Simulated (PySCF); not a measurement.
# CrH4S4: ligand-field states, part 2 of 2

PySCF 2.14.0. Atoms count from 0. Earlier steps stand in the parts before.

### Step 5. Ligand-field states: state-averaged CASSCF (bond length × 1.04)

The job: settings as JSON, then the geometry in Å.

```
{"job": {"kind": "lf", "basis": {"metal": "x2c-TZVPall", "ligand": "x2c-SVPall"}, "nevpt": true, "reuse": true}, "charge": 0, "metal": "Cr", "open_shell": "d2"}
Cr     0.000000     0.000000     0.000000
S      1.302964     1.302964     1.302964
H      0.513921     2.380682     1.447302
S     -1.302964    -1.302964     1.302964
H     -0.513921    -2.380682     1.447302
S     -1.302964     1.302964    -1.302964
H     -2.380682     0.513921    -1.447302
S      1.302964    -1.302964    -1.302964
H      2.380682    -0.513921    -1.447302
```

Method: state-averaged CASSCF of the metal d shell, SC-NEVPT2 on the averaged canonical orbitals, state-interaction spin-orbit coupling.

Standard output:

```text
basis functions 140, electrons 92, active (2e, 5o)
start from the orbitals of the previous structure
stage 1: DIIS on the effective Fock matrix, level shift 0.30
cycle   1  E = -2642.3308073605  dE = -2.642e+03  max|g| = 4.603e+00
cycle   2  E = -2645.5555558486  dE = -3.225e+00  max|g| = 5.262e-01
cycle   3  E = -2645.6954076423  dE = -1.399e-01  max|g| = 1.007e-01
cycle   4  E = -2645.6501222687  dE =  4.529e-02  max|g| = 2.729e-01
cycle   5  E = -2645.6020027153  dE =  4.812e-02  max|g| = 2.638e-01
cycle   6  E = -2645.6534673301  dE = -5.146e-02  max|g| = 1.953e-01
cycle   7  E = -2645.6543803139  dE = -9.130e-04  max|g| = 1.981e-01
cycle   8  E = -2645.6827771377  dE = -2.840e-02  max|g| = 1.702e-01
cycle   9  E = -2645.6896028251  dE = -6.826e-03  max|g| = 1.468e-01
cycle  10  E = -2645.5048892775  dE =  1.847e-01  max|g| = 5.222e-01
cycle  11  E = -2644.7040290174  dE =  8.009e-01  max|g| = 1.154e+00
cycle  12  E = -2643.0012508643  dE =  1.703e+00  max|g| = 1.928e+00
cycle  13  E = -2641.2997604263  dE =  1.701e+00  max|g| = 2.599e+00
cycle  14  E = -2639.9030379562  dE =  1.397e+00  max|g| = 3.636e+00
cycle  15  E = -2638.6952672512  dE =  1.208e+00  max|g| = 3.779e+00
stage 2: quasi-Newton rotations from the point of smallest gradient
cycle  17  E = -2645.7114560963  dE = -1.605e-02  max|g| = 1.059e-01
cycle  18  E = -2645.7162193744  dE = -4.763e-03  max|g| = 6.914e-02
cycle  19  E = -2645.7212484315  dE = -5.029e-03  max|g| = 3.469e-03
cycle  20  E = -2645.7213112361  dE = -6.280e-05  max|g| = 2.274e-03
cycle  21  E = -2645.7213471336  dE = -3.590e-05  max|g| = 9.461e-04
cycle  22  E = -2645.7213508072  dE = -3.674e-06  max|g| = 4.095e-04
cycle  23  E = -2645.7213520612  dE = -1.254e-06  max|g| = 1.503e-04
cycle  24  E = -2645.7213521396  dE = -7.842e-08  max|g| = 8.516e-05
cycle  25  E = -2645.7213521724  dE = -3.277e-08  max|g| = 3.925e-05
cycle  26  E = -2645.7213521803  dE = -7.938e-09  max|g| = 2.461e-05
cycle  27  E = -2645.7213521835  dE = -3.115e-09  max|g| = 1.408e-05
cycle  28  E = -2645.7213521841  dE = -6.489e-10  max|g| = 7.584e-06
converged average energy = -2645.7213521841

 mult deg   label        CASSCF/cm-1   NEVPT2/cm-1
   3   1   3B                  0.0           0.0
   1   1   1A              13413.5        7036.3
   3   2   3E               6503.5       11612.4
   1   1   1B              14056.2       12240.9
   3   1   3A              13941.6       21499.0
   1   2   1E              18749.1       21718.3
   3   1   3B              13981.2       24784.0
   3   2   3E              16480.4       25188.7
   1   1   1A              25095.0       26461.4
   1   1   1A              23145.5       27387.2
   3   1   3A              23261.3       29134.1
   1   2   1E              25823.4       32171.9
   3   2   3E              26468.6       33320.4
   1   1   1B              24977.6       33600.8
   1   1   1B              29051.0       36070.4
   1   1   1B              32475.0       38676.8
   1   1   1A              33209.7       39347.7
   1   2   1E              34154.8       40336.9
   1   1   1A              52697.2       48739.9

spin-orbit levels / cm-1
      0.00  x1  3B 1.00
      1.29  x2  3B 1.00
   7027.71  x1  1A 1.00
  11486.22  x1  3E 0.93 1B 0.07
  11547.67  x1  3E 1.00
  11620.84  x2  3E 1.00
  11694.64  x1  3E 1.00
  11701.02  x1  3E 1.00
  12296.65  x1  1B 0.93 3E 0.07
  21496.74  x2  3A 0.97 1E 0.03
  21502.64  x1  3A 1.00
  21726.52  x2  1E 0.97 3A 0.03
  24707.96  x1  3B 0.84 3E 0.16
  24749.13  x2  3B 0.91 3E 0.09
  25158.16  x1  3E 1.00
  25209.98  x1  3E 0.97
  25232.84  x1  3E 1.00
  25244.31  x1  3E 0.84 3B 0.16
  25244.42  x2  3E 0.91 3B 0.09
  26499.13  x1  1A 0.98
  27400.24  x1  1A 1.00
  29141.25  x2  3A 1.00
  29143.04  x1  3A 1.00
  32189.25  x2  1E 1.00
  33181.06  x1  3E 0.69 1B 0.31
  33284.22  x1  3E 1.00
  33287.38  x1  3E 1.00
  33337.08  x2  3E 1.00
  33380.34  x1  3E 1.00
  33808.25  x1  1B 0.69 3E 0.31
```

It took 8.8 s on 1 thread of Arm Neoverse V1, shared host; peak memory 0.33 GiB.

Warnings kept with the result: strongly covalent, metal-shell active space is small for this complex.

From this job:

| quantity | value |
| --- | --- |
| spin-orbit constant ζ | 197 cm⁻¹ |

Powder susceptibility:

| T (K) | χT (cm³ K/mol) | μ(eff) |
| --- | --- | --- |
| 2 | 0.906 | 2.69 |
| 20 | 0.959 | 2.77 |
| 100 | 0.966 | 2.78 |
| 300 | 0.982 | 2.80 |

### Step 6. Ligand-field states: state-averaged CASSCF (bond length × 1.08)

The job: settings as JSON, then the geometry in Å.

```
{"job": {"kind": "lf", "basis": {"metal": "x2c-TZVPall", "ligand": "x2c-SVPall"}, "nevpt": true, "reuse": true}, "charge": 0, "metal": "Cr", "open_shell": "d2"}
Cr     0.000000     0.000000     0.000000
S      1.353078     1.353078     1.353078
H      0.564035     2.430796     1.497416
S     -1.353078    -1.353078     1.353078
H     -0.564035    -2.430796     1.497416
S     -1.353078     1.353078    -1.353078
H     -2.430796     0.564035    -1.497416
S      1.353078    -1.353078    -1.353078
H      2.430796    -0.564035    -1.497416
```

With the program's defaults for keys left out, this is: state-averaged CASSCF of the metal d shell, SC-NEVPT2 on the averaged canonical orbitals, state-interaction spin-orbit coupling.

Standard output:

```text
basis functions 140, electrons 92, active (2e, 5o)
start from the orbitals of the previous structure
stage 1: DIIS on the effective Fock matrix, level shift 0.30
cycle   1  E = -2645.1449166975  dE = -2.645e+03  max|g| = 2.103e+00
cycle   2  E = -2645.6773104282  dE = -5.324e-01  max|g| = 2.019e-01
cycle   3  E = -2643.7958813819  dE =  1.881e+00  max|g| = 1.853e+00
cycle   4  E = -2644.9601878311  dE = -1.164e+00  max|g| = 8.825e-01
cycle   5  E = -2644.0756364356  dE =  8.846e-01  max|g| = 1.401e+00
cycle   6  E = -2642.2843432580  dE =  1.791e+00  max|g| = 2.613e+00
cycle   7  E = -2639.7130287775  dE =  2.571e+00  max|g| = 2.736e+00
cycle   8  E = -2636.5640774837  dE =  3.149e+00  max|g| = 3.272e+00
cycle   9  E = -2634.7509197140  dE =  1.813e+00  max|g| = 3.380e+00
cycle  10  E = -2634.0950770011  dE =  6.558e-01  max|g| = 3.849e+00
cycle  11  E = -2633.9589982515  dE =  1.361e-01  max|g| = 3.883e+00
cycle  12  E = -2634.0398437298  dE = -8.085e-02  max|g| = 3.864e+00
cycle  13  E = -2634.5398826418  dE = -5.000e-01  max|g| = 3.648e+00
cycle  14  E = -2635.1960255289  dE = -6.561e-01  max|g| = 3.547e+00
cycle  15  E = -2640.5420622154  dE = -5.346e+00  max|g| = 2.353e+00
stage 2: quasi-Newton rotations from the point of smallest gradient
cycle  17  E = -2645.6802897135  dE = -2.979e-03  max|g| = 2.124e-01
cycle  18  E = -2645.7082004992  dE = -2.791e-02  max|g| = 9.361e-02
cycle  19  E = -2645.7125365365  dE = -4.336e-03  max|g| = 1.220e-02
cycle  20  E = -2645.7127168190  dE = -1.803e-04  max|g| = 1.480e-03
cycle  21  E = -2645.7127263349  dE = -9.516e-06  max|g| = 5.515e-04
cycle  22  E = -2645.7127281887  dE = -1.854e-06  max|g| = 2.978e-04
cycle  23  E = -2645.7127283938  dE = -2.052e-07  max|g| = 2.004e-04
cycle  24  E = -2645.7127285079  dE = -1.140e-07  max|g| = 5.856e-05
cycle  25  E = -2645.7127285206  dE = -1.277e-08  max|g| = 2.463e-05
cycle  26  E = -2645.7127285243  dE = -3.604e-09  max|g| = 7.872e-06
converged average energy = -2645.7127285243

 mult deg   label        CASSCF/cm-1   NEVPT2/cm-1
   3   1   3B                  0.0           0.0
   1   1   1A              14216.1        9017.7
   3   2   3E               5949.9       12040.5
   1   1   1B              14353.6       12746.4
   3   1   3A              12847.1       21975.1
   1   2   1E              18468.2       22472.7
   3   1   3B              12268.9       23807.6
   3   2   3E              14949.5       24501.8
   1   1   1A              22798.1       28005.5
   3   1   3A              22061.7       28363.5
   1   3   1T1             24648.7       29654.6
   3   2   3E              24887.5       32208.9
   1   1   1B              23305.4       32646.1
   1   1   1B              27593.2       35330.3
   1   1   1A              31717.6       37744.4
   1   1   1B              30789.2       38001.2
   1   2   1E              32464.7       39224.7
   1   1   1A              51843.9       47323.0

spin-orbit levels / cm-1
      0.00  x1  3B 1.00
      1.25  x2  3B 1.00
   9001.21  x1  1A 0.99
  11920.53  x1  3E 0.94 1B 0.06
  11974.76  x1  3E 1.00
  12048.61  x2  3E 1.00
  12123.12  x1  3E 1.00
  12135.75  x1  3E 0.99
  12793.42  x1  1B 0.94 3E 0.06
  21970.95  x2  3A 0.98
  21974.68  x1  3A 0.99
  22474.76  x2  1E 0.98
  23754.31  x1  3B 0.92 3E 0.08
  23786.88  x2  3B 0.96 3E 0.04
  24457.75  x1  3E 1.00
  24522.92  x1  3E 0.92 3B 0.08
  24549.37  x2  3E 0.96 3B 0.04
  24561.93  x1  3E 1.00
  24566.65  x1  3E 0.99
  28016.24  x1  1A 1.00
  28366.34  x2  3A 0.99
  28370.30  x1  3A 1.00
  29668.99  x1  1T1 1.00
  29679.18  x2  1T1 0.99
  32108.73  x1  3E 0.77 1B 0.23
  32165.77  x1  3E 1.00
  32169.51  x1  3E 1.00
  32226.96  x2  3E 1.00
  32276.99  x1  3E 1.00
  32822.61  x1  1B 0.77 3E 0.23
```

Run time: 8.6 s. Hardware: 1 thread of Arm Neoverse V1, shared host; peak memory 0.33 GiB.

Warnings kept with the result: strongly covalent, metal-shell active space is small for this complex.

In short:

| quantity | value |
| --- | --- |
| spin-orbit constant ζ | 202 cm⁻¹ |

Powder susceptibility:

| T (K) | χT (cm³ K/mol) | μ(eff) |
| --- | --- | --- |
| 2 | 0.909 | 2.70 |
| 20 | 0.958 | 2.77 |
| 100 | 0.965 | 2.78 |
| 300 | 0.981 | 2.80 |

### Step 7. The runs side by side

From the NEVPT2 states (cm⁻¹; the spread is that of the fitted one-electron ligand-field levels):

| step | setting | ground state | next state | orbital spread | Racah B | ζ | μ(eff), 300 K |
| --- | --- | --- | --- | --- | --- | --- | --- |
| 2 | as given | 3B | 1A at 4814 | 21765 | 781 | 188 | 2.80 |
| 3 | bond length × 0.92 | 1A | 3B at 844 | 24570 | 777 | 160 | 0.69 |
| 4 | bond length × 0.96 | 3B | 1A at 2243 | 24391 | 755 | 176 | 2.81 |
| 5 | bond length × 1.04 | 3B | 1A at 7036 | 19704 | 787 | 197 | 2.80 |
| 6 | bond length × 1.08 | 3B | 1A at 9018 | 18103 | 781 | 202 | 2.80 |

### Step 8. Results

The summary covers parts 1 to 2.

| quantity | value |
| --- | --- |
| spin-orbit constant ζ (step 2, state-averaged CASSCF) | 188 cm⁻¹ |
| ground multiplicity, μ(eff) at 300 K (step 2, 4 donors at 2.17 Å) | 3, 2.80 μB |
| ground multiplicity, μ(eff) at 300 K (step 3, 4 donors at 2.00 Å) | 1, 0.69 μB |
| ground multiplicity, μ(eff) at 300 K (step 4, 4 donors at 2.08 Å) | 3, 2.81 μB |
| ground multiplicity, μ(eff) at 300 K (step 5, 4 donors at 2.26 Å) | 3, 2.80 μB |
| ground multiplicity, μ(eff) at 300 K (step 6, 4 donors at 2.34 Å) | 3, 2.80 μB |

In words: In step 2 ζ is 59 % of the free ion's 319 cm⁻¹: an effective value, diluted by mixing with the ligands. In step 2, χT goes from 0.91 at 2 K to 0.98 cm³ K/mol at 300 K: nearly flat, so one level governs the whole range. In step 3 the ground spin is not settled: NEVPT2 puts multiplicity 1 lowest, 844 cm⁻¹ below multiplicity 3, and CASSCF favours 3. The spread of the ligand-field levels runs from 18103 cm⁻¹ (bond length × 1.08) to 24570 cm⁻¹ (bond length × 0.92); μ(eff) at 300 K: 0.69 to 2.81 μB; the ground multiplicity changes (3, 1). The bonding is strongly covalent, and an active space of the metal's shell alone is small for it, so these values are rough.
